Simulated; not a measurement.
# C2H5NSi, SMILES C#C[SiH2]N: energies of removing a hydrogen

Computed with an electronic-structure code, Python API.

Script `c2h5nsi.py`:
```python
"""Cost of removing each kind of hydrogen from C2H5NSi, fragments frozen."""

import dft as az
from ase import Atoms

BASIS = "def2-TZVPP"
XC = "hf"


def single_point(molecule, charge=0, unpaired=0):
    calc = molecule.calculation().basis(gaussian=BASIS).functional(XC)
    if charge:
        calc = calc.charge(charge)
    if unpaired:
        calc = calc.spin("collinear", total=unpaired)
    report = calc.run(threads=1).report
    if report["published_state_doubts"]:
        print("  doubts:", report["published_state_doubts"])
    return report["free_energy_ev"]

def without(molecule, index):
    rest = az.Crystal.molecule()
    for i, site in enumerate(molecule.cartesian_sites):
        if i != index:
            rest = rest.atom(site.symbol, site.position_ang)
    return rest

atoms = Atoms(["C", "C", "Si", "N", "H", "H", "H", "H", "H"], positions=[
    (-0.0465, 0.4779, -2.2452),
    (0.1554, 0.4139, -1.0887),
    (0.5102, 0.2444, 0.7161),
    (-0.51, -0.8322, 1.3904),
    (-0.3169, 0.6111, -3.3125),
    (0.3806, 1.5425, 1.4412),
    (1.911, -0.335, 0.9507),
    (-0.4821, -1.7023, 0.8767),
    (-1.5133, -0.4667, 1.2542),
])
system = az.Crystal.molecule_from_ase(atoms)

whole = single_point(system, 0)
hydrogen = single_point(az.Crystal.molecule().atom("H", (0, 0, 0)), 0, 1)
print(f"E(molecule) = {whole:.5f} eV, E(H) = {hydrogen:.5f} eV")
for index in [4, 6, 8]:
    radical = single_point(without(system, index), 0, 1)
    print(f"H{index}: homolysis {23.060548 * (radical + hydrogen - whole):.1f} kcal/mol")
    anion = single_point(without(system, index), -1)
    print(f"H{index}: loss of a proton {23.060548 * (anion - whole):.1f} kcal/mol")
```

```console
$ python c2h5nsi.py
E(molecule) = -11484.63978 eV, E(H) = -13.60052 eV
H4: homolysis 107.0 kcal/mol
H4: loss of a proton 381.8 kcal/mol
H6: homolysis 77.1 kcal/mol
H6: loss of a proton 408.1 kcal/mol
H8: homolysis 84.0 kcal/mol
H8: loss of a proton 391.2 kcal/mol
```

Notes:
- Total energies depend on the basis set; only differences at equal settings carry meaning.
- The geometry is a force-field or estimated start, not a minimum of this method, and the basis set is short of its limit. All parts are taken at fixed geometry, without zero-point energy.
- The expectation value of S² is noticeably off S(S+1) in at least one run, so that state is spin-contaminated.
- Hartree-Fock leaves correlation out, so bond, atomisation and ionisation energies come out well too low.
- Anions want diffuse functions, which this basis lacks.
- Hardware and time: 46 s on 1 thread of Arm Neoverse V2 (shared host), peak memory 0.64 GiB.
